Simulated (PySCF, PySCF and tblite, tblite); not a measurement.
# C4H9O3S+: a path driven as rotation about a bond, and NMR exchange, part 2 of 2

PySCF and tblite. Atoms count from 0. Earlier steps stand in the parts before.

### Step 8. Shieldings, end: PBE0/pcSseg-1

Job settings and geometry (Å):

```
{"job": {"kind": "nmr", "xc": "PBE0", "basis": "pcSseg-1", "pop": false}, "charge": 1, "multiplicity": 1}
C     -1.712796     1.481759    -0.443205
S     -0.510137     0.368904     0.309750
C     -1.264683    -1.251035     0.469406
O     -0.055374     0.860718     1.564681
C      0.971100     0.125869    -0.815182
O      1.638633    -0.926968    -0.247095
C      2.666320    -0.702153     0.650490
O      3.115705    -1.583589     1.282482
H     -1.261714     2.465025    -0.541702
H     -2.574673     1.552756     0.215567
H     -2.003140     1.092373    -1.412107
H     -1.722215    -1.527037    -0.473658
H     -0.485359    -1.961072     0.737966
H     -2.003004    -1.205683     1.265277
H      0.622054    -0.146256    -1.811906
H      1.539187     1.064026    -0.817865
H      2.981495     0.355533     0.668740
```

What it wrote:

```text
coarse grid: 14808 points
cycle   1  E = -780.3262596170  dE =  1.990e+00  |g| = 1.274e+00  |ddm| = 3.656e+00
cycle   2  E = -778.9389156647  dE =  1.387e+00  |g| = 2.940e+00  |ddm| = 3.466e+00
cycle   3  E = -780.6295787629  dE = -1.691e+00  |g| = 2.989e-01  |ddm| = 2.736e+00
cycle   4  E = -780.6419334193  dE = -1.235e-02  |g| = 1.885e-01  |ddm| = 3.534e-01
cycle   5  E = -780.6481359549  dE = -6.203e-03  |g| = 3.564e-02  |ddm| = 1.298e-01
cycle   6  E = -780.6483872194  dE = -2.513e-04  |g| = 1.233e-02  |ddm| = 3.328e-02
cycle   7  E = -780.6484096030  dE = -2.238e-05  |g| = 5.897e-03  |ddm| = 1.017e-02
cycle   8  E = -780.6484157299  dE = -6.127e-06  |g| = 1.052e-03  |ddm| = 4.714e-03
final grid: 138552 points
cycle   9  E = -780.7297689355  dE = -1.400e-05  |g| = 1.606e-02  |ddm| = 2.489e-02
cycle  10  E = -780.7296851911  dE =  8.374e-05  |g| = 2.657e-02  |ddm| = 2.626e-02
cycle  11  E = -780.7298148777  dE = -1.297e-04  |g| = 3.924e-03  |ddm| = 1.815e-02
cycle  12  E = -780.7298176828  dE = -2.805e-06  |g| = 5.083e-04  |ddm| = 2.680e-03
cycle  13  E = -780.7298177256  dE = -4.278e-08  |g| = 1.815e-04  |ddm| = 4.703e-04
cycle  14  E = -780.7298177313  dE = -5.708e-09  |g| = 6.446e-05  |ddm| = 1.457e-04
cycle  15  E = -780.7298177320  dE = -6.705e-10  |g| = 2.280e-05  |ddm| = 5.872e-05
converged SCF energy = -780.7298177320

GIAO shielding tensors (ppm)
atom      isotropic    diamagn.    paramagn.     s11        s22        s33       span
  0 C      143.628     255.796    -112.169    113.144    127.733    190.007     76.863
  1 S      205.053    1057.599    -852.546    111.237    119.081    384.841    273.604
  2 C      145.564     257.456    -111.893    111.841    133.423    191.427     79.586
  3 O      234.461     397.926    -163.465     30.003    317.060    356.320    326.317
  4 C       93.773     254.799    -161.026     66.900     83.532    130.886     63.986
  5 O      137.351     400.933    -263.583    -67.158    227.091    252.119    319.278
  6 C       28.190     249.392    -221.202    -85.582     50.369    119.784    205.366
  7 O     -172.849     394.801    -567.650   -488.548   -284.301    254.302    742.851
  8 H       27.882      28.788      -0.906     24.236     25.589     33.820      9.584
  9 H       27.555      27.736      -0.181     24.158     25.403     33.104      8.946
 10 H       28.953      29.901      -0.949     25.333     26.474     35.052      9.719
 11 H       29.206      30.801      -1.595     25.598     26.242     35.778     10.180
 12 H       27.029      31.139      -4.110     22.223     27.117     31.747      9.524
 13 H       27.927      28.916      -0.989     24.695     25.471     33.616      8.921
 14 H       26.208      30.970      -4.762     22.459     26.239     29.925      7.466
 15 H       25.741      31.313      -5.572     22.393     25.739     29.092      6.699
 16 H       23.822      27.184      -3.361     20.536     24.749     26.183      5.647
```

It took 33 s on 1 thread of Intel Xeon Platinum 8259CL at 2.50GHz, shared host; peak memory 0.88 GiB.

Key values: HOMO -12.65 eV, LUMO -5.03 eV.

### Step 9. The path in numbers

Job settings and geometry (Å):

```
{"job": {"smiles": "C[S+](C)(=O)COC=O", "charge": 1, "mult": 1, "motion": "rotation", "what": "ester", "atoms": [6, 5], "drives": [{"terms": [["t", [7, 6, 5, 4], 0.5], ["t", [16, 6, 5, 4], 0.5]], "by": 180, "n": 12}], "study": "path", "level": {"kind": "nmr", "xc": "PBE0", "basis": "pcSseg-1"}, "fields": [60, 360, 500], "first": 1, "seed": 248, "kind": "path"}, "charge": 1, "multiplicity": 1}
C     -1.589919     1.374835    -0.344954
S     -0.333950     0.291168     0.360684
C     -1.196512    -1.280448     0.561733
O      0.150511     0.847390     1.574492
C      1.010132     0.285576    -0.959962
O      2.246466     0.361700    -0.340021
C      2.461417    -0.585864     0.576932
O      1.613026    -1.380906     0.858498
H     -1.176168     2.374501    -0.437303
H     -2.438265     1.411768     0.332420
H     -1.896304     0.994341    -1.312285
H     -1.570725    -1.592001    -0.406349
H     -0.514223    -2.016498     0.976252
H     -2.013938    -1.104983     1.255576
H      0.887132    -0.637425    -1.534964
H      0.889290     1.177946    -1.572315
H      3.465032    -0.509071     1.001418
```

What it wrote:

```text
stationary points (kcal/mol above the start)
  n  kind          group   xTB      DFT    lowest mode
  0  minimum      C1       0.00     0.00      81.6
  1  saddle       C1      16.08    10.71    -195.0
  2  minimum      C1      11.77     6.90      39.2

GFN2-xTB energies: T/K, barrier G, reaction G (kcal/mol), k forward, k back (1/s)
 150.00    14.63    10.39   1.53e-09   2.13e+06
 200.00    14.59    10.26   0.000481   7.84e+07
 250.00    14.55    10.13      0.988   7.02e+08
 298.15    14.53     9.99        139   2.94e+09
 350.00    14.52     9.86   6.29e+03   8.97e+09
 400.00    14.51     9.72   9.83e+04   2.02e+10
 500.00    14.53     9.47   4.65e+06   6.38e+10

PBE0/pcSseg-1 + D3(BJ) energies: T/K, barrier G, reaction G (kcal/mol), k forward, k back (1/s)
 150.00     9.25     5.52      0.105   1.15e+07
 200.00     9.21     5.39        361   2.78e+08
 250.00     9.18     5.25   4.95e+04   1.93e+09
 298.15     9.15     5.12   1.21e+06   6.88e+09
 350.00     9.14     4.98   1.43e+07   1.85e+10
 400.00     9.13     4.85   8.51e+07    3.8e+10
 500.00     9.15     4.59   1.04e+09   1.06e+11
```

Barriers by level (kcal/mol; entropies in cal/(mol K)). Zero-point and thermal terms come from xTB in every row. ΔG‡ leaves symmetry out; the rate counts one path; effective ΔG‡, where given, is the barrier that would give that rate by Eyring's equation alone:

```
                 level    ΔE‡  with zero-point    ΔH‡  ΔS‡  ΔG‡ (298 K)  ΔE of reaction  k at 298 K (1/s)  effective ΔG‡
              GFN2-xTB  16.08            14.74  14.75  0.7        14.53           11.77           1.4e+02          14.53
PBE0/pcSseg-1 + D3(BJ)  10.71             9.37   9.37  0.7         9.15            6.90           1.2e+06           9.15
```

Sites that the driver pairs across this motion, and where their lines would merge (no couplings; faster rotations or exchange between molecules can average them sooner):

```
nucleus        sites: shielding (ppm)  proton frequency (MHz)  spread (Hz)  coalescence (K)  lines at 298 K
    17O  O7: -120.9; O7 (end): -172.8                     500         3524        not given               –
    13C      C6: 15.8; C6 (end): 28.2                     500         1562        not given               –
    13C    C2: 133.7; C2 (end): 145.6                     500         1488        not given               –
    17O    O5: 122.9; O5 (end): 137.4                     500          980        not given               –
    13C      C4: 99.7; C4 (end): 93.8                     500          752        not given               –
    17O    O3: 224.5; O3 (end): 234.5                     500          674        not given               –
    13C    C0: 141.1; C0 (end): 143.6                     500          316        not given               –
     1H  H16: 23.20; H16 (end): 23.82                     500          310        not given               –
```

A dash: the driver gave no coalescence for this row (it judged the minor form too scarce).

Rows that set an atom against itself at the end compare its shielding in the two forms.

Lines of quadrupolar nuclei are broad, so their coalescence could hardly be seen.

### Step 10. Shieldings, start: BHandHLYP/pcSseg-1

Job settings and geometry (Å):

```
{"job": {"kind": "nmr", "xc": "BHandHLYP", "basis": "pcSseg-1", "pop": false}, "charge": 1, "multiplicity": 1}
C     -1.589919     1.374835    -0.344954
S     -0.333950     0.291168     0.360684
C     -1.196512    -1.280448     0.561733
O      0.150511     0.847390     1.574492
C      1.010132     0.285576    -0.959962
O      2.246466     0.361700    -0.340021
C      2.461417    -0.585864     0.576932
O      1.613026    -1.380906     0.858498
H     -1.176168     2.374501    -0.437303
H     -2.438265     1.411768     0.332420
H     -1.896304     0.994341    -1.312285
H     -1.570725    -1.592001    -0.406349
H     -0.514223    -2.016498     0.976252
H     -2.013938    -1.104983     1.255576
H      0.887132    -0.637425    -1.534964
H      0.889290     1.177946    -1.572315
H      3.465032    -0.509071     1.001418
```

What it wrote:

```text
coarse grid: 14808 points
cycle   1  E = -780.7127023486  dE =  2.239e+00  |g| = 1.223e+00  |ddm| = 3.616e+00
cycle   2  E = -780.3627612199  dE =  3.499e-01  |g| = 1.862e+00  |ddm| = 2.289e+00
cycle   3  E = -781.0067217629  dE = -6.440e-01  |g| = 1.810e-01  |ddm| = 1.542e+00
cycle   4  E = -781.0116048054  dE = -4.883e-03  |g| = 9.281e-02  |ddm| = 1.917e-01
cycle   5  E = -781.0131241482  dE = -1.519e-03  |g| = 1.348e-02  |ddm| = 6.088e-02
cycle   6  E = -781.0131566896  dE = -3.254e-05  |g| = 4.711e-03  |ddm| = 1.334e-02
cycle   7  E = -781.0131614655  dE = -4.776e-06  |g| = 2.510e-03  |ddm| = 4.765e-03
final grid: 138552 points
cycle   8  E = -781.0735738804  dE = -1.804e-05  |g| = 4.458e-03  |ddm| = 1.224e-02
cycle   9  E = -781.0735718708  dE =  2.010e-06  |g| = 5.829e-03  |ddm| = 5.802e-03
cycle  10  E = -781.0735779654  dE = -6.095e-06  |g| = 7.119e-04  |ddm| = 3.314e-03
cycle  11  E = -781.0735780673  dE = -1.020e-07  |g| = 1.488e-04  |ddm| = 4.858e-04
cycle  12  E = -781.0735780725  dE = -5.211e-09  |g| = 6.974e-05  |ddm| = 1.581e-04
cycle  13  E = -781.0735780735  dE = -9.982e-10  |g| = 2.442e-05  |ddm| = 7.194e-05
converged SCF energy = -781.0735780735

GIAO shielding tensors (ppm)
atom      isotropic    diamagn.    paramagn.     s11        s22        s33       span
  0 C      141.974     254.206    -112.233    116.908    121.665    187.349     70.440
  1 S      223.948    1056.913    -832.965    113.009    132.770    426.064    313.054
  2 C      134.875     255.508    -120.633    105.699    109.857    189.070     83.371
  3 O      243.198     399.022    -155.824     42.179    328.753    358.660    316.481
  4 C      101.087     254.961    -153.874     75.748     96.564    130.948     55.200
  5 O      137.450     397.592    -260.143    -31.843    192.651    251.541    283.384
  6 C       12.435     247.795    -235.360    -97.193     52.565     81.932    179.125
  7 O     -119.547     407.104    -526.651   -375.397   -272.630    289.387    664.784
  8 H       28.311      29.369      -1.058     24.422     26.006     34.503     10.081
  9 H       28.015      28.494      -0.479     24.311     25.923     33.811      9.501
 10 H       29.211      30.538      -1.327     26.008     26.569     35.055      9.047
 11 H       28.981      30.971      -1.990     25.882     26.469     34.592      8.711
 12 H       26.433      29.717      -3.284     21.173     26.415     31.711     10.538
 13 H       27.902      28.970      -1.068     24.467     25.840     33.399      8.932
 14 H       26.756      32.109      -5.353     23.236     26.076     30.955      7.719
 15 H       26.507      31.040      -4.533     22.001     27.170     30.349      8.347
 16 H       23.399      25.427      -2.028     19.410     22.865     27.921      8.512
```

It took 33 s on 1 thread of Intel Xeon Platinum 8259CL at 2.50GHz, shared host; peak memory 0.86 GiB.

Key values: HOMO -14.94 eV, LUMO -4.03 eV.

### Step 11. Single-point energy, saddle of leg 1: BHandHLYP/pcSseg-1

Job settings and geometry (Å):

```
{"job": {"kind": "sp", "xc": "BHandHLYP", "basis": "pcSseg-1", "pop": false}, "charge": 1, "multiplicity": 1}
C     -1.809456     1.318963    -0.581254
S     -0.472616     0.480685     0.293753
C     -1.008709    -1.206481     0.596903
O     -0.146888     1.162576     1.500757
C      1.041131     0.405569    -0.845972
O      1.683452    -0.782485    -0.645199
C      2.451449    -0.942972     0.517232
O      1.995413    -1.441399     1.482395
H     -1.474736     2.314119    -0.858812
H     -2.656529     1.406565     0.094063
H     -2.077272     0.742615    -1.459217
H     -1.147085    -1.708290    -0.354028
H     -0.244246    -1.706435     1.190714
H     -1.936648    -1.165173     1.159655
H      0.682595     0.434613    -1.875829
H      1.632931     1.293526    -0.594621
H      3.487216    -0.605996     0.379460
```

What it wrote:

```text
coarse grid: 14808 points
cycle   1  E = -780.6707770874  dE =  2.150e+00  |g| = 1.263e+00  |ddm| = 3.614e+00
cycle   2  E = -780.2306594432  dE =  4.401e-01  |g| = 2.020e+00  |ddm| = 2.366e+00
cycle   3  E = -780.9898616870  dE = -7.592e-01  |g| = 1.898e-01  |ddm| = 1.603e+00
cycle   4  E = -780.9951117531  dE = -5.250e-03  |g| = 1.038e-01  |ddm| = 2.132e-01
cycle   5  E = -780.9970381918  dE = -1.926e-03  |g| = 1.328e-02  |ddm| = 6.980e-02
cycle   6  E = -780.9970762783  dE = -3.809e-05  |g| = 4.361e-03  |ddm| = 1.516e-02
cycle   7  E = -780.9970820382  dE = -5.760e-06  |g| = 1.294e-03  |ddm| = 5.430e-03
final grid: 138552 points
cycle   8  E = -781.0575179692  dE = -1.906e-05  |g| = 4.177e-03  |ddm| = 1.227e-02
cycle   9  E = -781.0575175878  dE =  3.814e-07  |g| = 4.587e-03  |ddm| = 5.462e-03
cycle  10  E = -781.0575215649  dE = -3.977e-06  |g| = 7.183e-04  |ddm| = 3.304e-03
cycle  11  E = -781.0575216556  dE = -9.061e-08  |g| = 1.570e-04  |ddm| = 5.801e-04
cycle  12  E = -781.0575216613  dE = -5.777e-09  |g| = 8.246e-05  |ddm| = 1.809e-04
cycle  13  E = -781.0575216627  dE = -1.381e-09  |g| = 1.667e-05  |ddm| = 7.406e-05
cycle  14  E = -781.0575216628  dE = -1.060e-10  |g| = 7.050e-06  |ddm| = 2.521e-05
converged SCF energy = -781.0575216628
```

It took 16 s on 1 thread of Intel Xeon Platinum 8259CL at 2.50GHz, shared host; peak memory 0.65 GiB.

In short: HOMO -14.59 eV, LUMO -4.04 eV.

### Step 12. Shieldings, end: BHandHLYP/pcSseg-1

Job settings and geometry (Å):

```
{"job": {"kind": "nmr", "xc": "BHandHLYP", "basis": "pcSseg-1", "pop": false}, "charge": 1, "multiplicity": 1}
C     -1.712796     1.481759    -0.443205
S     -0.510137     0.368904     0.309750
C     -1.264683    -1.251035     0.469406
O     -0.055374     0.860718     1.564681
C      0.971100     0.125869    -0.815182
O      1.638633    -0.926968    -0.247095
C      2.666320    -0.702153     0.650490
O      3.115705    -1.583589     1.282482
H     -1.261714     2.465025    -0.541702
H     -2.574673     1.552756     0.215567
H     -2.003140     1.092373    -1.412107
H     -1.722215    -1.527037    -0.473658
H     -0.485359    -1.961072     0.737966
H     -2.003004    -1.205683     1.265277
H      0.622054    -0.146256    -1.811906
H      1.539187     1.064026    -0.817865
H      2.981495     0.355533     0.668740
```

What it wrote:

```text
coarse grid: 14808 points
cycle   1  E = -780.6723564528  dE =  2.197e+00  |g| = 1.263e+00  |ddm| = 3.607e+00
cycle   2  E = -780.2067417255  dE =  4.656e-01  |g| = 2.051e+00  |ddm| = 2.455e+00
cycle   3  E = -780.9968753760  dE = -7.901e-01  |g| = 1.693e-01  |ddm| = 1.640e+00
cycle   4  E = -781.0006894350  dE = -3.814e-03  |g| = 1.086e-01  |ddm| = 1.902e-01
cycle   5  E = -781.0027493789  dE = -2.060e-03  |g| = 1.424e-02  |ddm| = 6.951e-02
cycle   6  E = -781.0027940200  dE = -4.464e-05  |g| = 6.465e-03  |ddm| = 1.680e-02
cycle   7  E = -781.0028030970  dE = -9.077e-06  |g| = 2.548e-03  |ddm| = 6.692e-03
final grid: 138552 points
cycle   8  E = -781.0633020931  dE = -1.725e-05  |g| = 5.270e-03  |ddm| = 1.204e-02
cycle   9  E = -781.0632988275  dE =  3.266e-06  |g| = 6.848e-03  |ddm| = 8.009e-03
cycle  10  E = -781.0633074926  dE = -8.665e-06  |g| = 7.363e-04  |ddm| = 4.992e-03
cycle  11  E = -781.0633075957  dE = -1.031e-07  |g| = 1.333e-04  |ddm| = 5.263e-04
cycle  12  E = -781.0633076021  dE = -6.351e-09  |g| = 9.387e-05  |ddm| = 1.725e-04
cycle  13  E = -781.0633076037  dE = -1.656e-09  |g| = 2.271e-05  |ddm| = 7.892e-05
cycle  14  E = -781.0633076039  dE = -1.642e-10  |g| = 1.329e-05  |ddm| = 3.009e-05
converged SCF energy = -781.0633076039

GIAO shielding tensors (ppm)
atom      isotropic    diamagn.    paramagn.     s11        s22        s33       span
  0 C      144.434     254.477    -110.043    114.259    129.374    189.670     75.410
  1 S      207.250    1057.464    -850.214    121.124    127.729    372.895    251.771
  2 C      146.103     256.232    -110.130    113.103    134.309    190.896     77.793
  3 O      252.782     398.840    -146.058     59.977    331.098    367.271    307.294
  4 C       95.633     253.444    -157.811     71.806     84.355    130.737     58.931
  5 O      152.388     402.153    -249.765    -42.993    238.166    261.990    304.982
  6 C       26.505     248.176    -221.670    -95.586     53.096    122.006    217.592
  7 O     -184.181     395.198    -579.379   -519.612   -302.475    269.544    789.156
  8 H       28.027      28.754      -0.727     24.245     25.690     34.146      9.901
  9 H       27.714      27.673       0.042     24.206     25.476     33.462      9.256
 10 H       29.207      29.931      -0.723     25.510     26.676     35.436      9.926
 11 H       29.419      30.865      -1.446     25.789     26.416     36.053     10.264
 12 H       27.151      31.144      -3.993     22.240     27.177     32.036      9.797
 13 H       28.056      28.881      -0.825     24.669     25.524     33.974      9.305
 14 H       26.506      31.000      -4.495     22.678     26.420     30.418      7.740
 15 H       26.018      31.353      -5.335     22.598     25.961     29.493      6.895
 16 H       24.080      27.148      -3.068     20.707     25.247     26.286      5.579
```

It took 34 s on 1 thread of Intel Xeon Platinum 8259CL at 2.50GHz, shared host; peak memory 0.86 GiB.

In short: HOMO -14.26 eV, LUMO -3.82 eV.

### Step 13. Second level: BHandHLYP/pcSseg-1 + D3(BJ)

Changed since step 9:

```diff
@@ -1,2 +1,2 @@
-{"job": {"smiles": "C[S+](C)(=O)COC=O", "charge": 1, "mult": 1, "motion": "rotation", "what": "ester", "atoms": [6, 5], "drives": [{"terms": [["t", [7, 6, 5, 4], 0.5], ["t", [16, 6, 5, 4], 0.5]], "by": 180, "n": 12}], "study": "path", "level": {"kind": "nmr", "xc": "PBE0", "basis": "pcSseg-1"}, "fields": [60, 360, 500], "first": 1, "seed": 248, "kind": "path"}, "charge": 1, "multiplicity": 1}
+{"job": {"smiles": "C[S+](C)(=O)COC=O", "charge": 1, "mult": 1, "motion": "rotation", "what": "ester", "atoms": [6, 5], "drives": [{"terms": [["t", [7, 6, 5, 4], 0.5], ["t", [16, 6, 5, 4], 0.5]], "by": 180, "n": 12}], "study": "path", "level": {"kind": "nmr", "xc": "BHandHLYP", "basis": "pcSseg-1", "wide": true}, "fields": [60, 360, 500], "first": 1, "seed": 248, "kind": "pathvar"}, "charge": 1, "multiplicity": 1}
 C     -1.589919     1.374835    -0.344954
```

What it wrote:

```text
stationary points (kcal/mol above the start)
  n  kind          group   xTB      DFT    lowest mode
  0  minimum      C1       0.00     0.00      81.6
  1  saddle       C1      16.08    10.58    -195.0
  2  minimum      C1      11.77     7.45      39.2

GFN2-xTB energies: T/K, barrier G, reaction G (kcal/mol), k forward, k back (1/s)
 150.00    14.63    10.39   1.53e-09   2.13e+06
 200.00    14.59    10.26   0.000481   7.84e+07
 250.00    14.55    10.13      0.988   7.02e+08
 298.15    14.53     9.99        139   2.94e+09
 350.00    14.52     9.86   6.29e+03   8.97e+09
 400.00    14.51     9.72   9.83e+04   2.02e+10
 500.00    14.53     9.47   4.65e+06   6.38e+10

PBE0/pcSseg-1 + D3(BJ) energies: T/K, barrier G, reaction G (kcal/mol), k forward, k back (1/s)
 150.00     9.25     5.52      0.105   1.15e+07
 200.00     9.21     5.39        361   2.78e+08
 250.00     9.18     5.25   4.95e+04   1.93e+09
 298.15     9.15     5.12   1.21e+06   6.88e+09
 350.00     9.14     4.98   1.43e+07   1.85e+10
 400.00     9.13     4.85   8.51e+07    3.8e+10
 500.00     9.15     4.59   1.04e+09   1.06e+11

BHandHLYP/pcSseg-1 + D3(BJ) energies: T/K, barrier G, reaction G (kcal/mol), k forward, k back (1/s)
 150.00     9.12     6.07      0.159   1.09e+08
 200.00     9.08     5.93        493    1.5e+09
 250.00     9.05     5.80   6.36e+04   7.45e+09
 298.15     9.03     5.67    1.5e+06   2.13e+10
 350.00     9.01     5.53   1.71e+07   4.85e+10
 400.00     9.01     5.39   9.96e+07   8.83e+10
 500.00     9.03     5.14   1.18e+09   2.08e+11
```

Barriers by level (kcal/mol; entropies in cal/(mol K)). Zero-point and thermal terms come from xTB in every row. ΔG‡ leaves symmetry out; the rate counts one path; effective ΔG‡, where given, is the barrier that would give that rate by Eyring's equation alone:

```
                      level    ΔE‡  with zero-point    ΔH‡  ΔS‡  ΔG‡ (298 K)  ΔE of reaction  k at 298 K (1/s)  effective ΔG‡
                   GFN2-xTB  16.08            14.74  14.75  0.7        14.53           11.77           1.4e+02          14.53
     PBE0/pcSseg-1 + D3(BJ)  10.71             9.37   9.37  0.7         9.15            6.90           1.2e+06           9.15
BHandHLYP/pcSseg-1 + D3(BJ)  10.58             9.24   9.25  0.7         9.03            7.45           1.5e+06           9.03
```

### Step 14. Summary of results

The summary covers parts 1 to 2.

| quantity | value |
| --- | --- |
| barrier (PBE0/pcSseg-1 + D3(BJ)) | ΔE‡ 10.7, ΔG‡(298 K) 9.2 kcal/mol |
| barrier (GFN2-xTB) | ΔE‡ 16.1 kcal/mol |
| rate at 298 K | 1.2e+06 s⁻¹ |
| end of the path | 6.9 kcal/mol from the start |

**Reading.** DFT puts the top 10.7 kcal/mol above the start (xTB: 16.1); the rate from the DFT barrier is 1.2e+06 s⁻¹ at 298 K. An error of 1.4 kcal/mol changes that rate tenfold. BHandHLYP/pcSseg-1 + D3(BJ) moves the barrier from 10.7 to 10.6 kcal/mol.
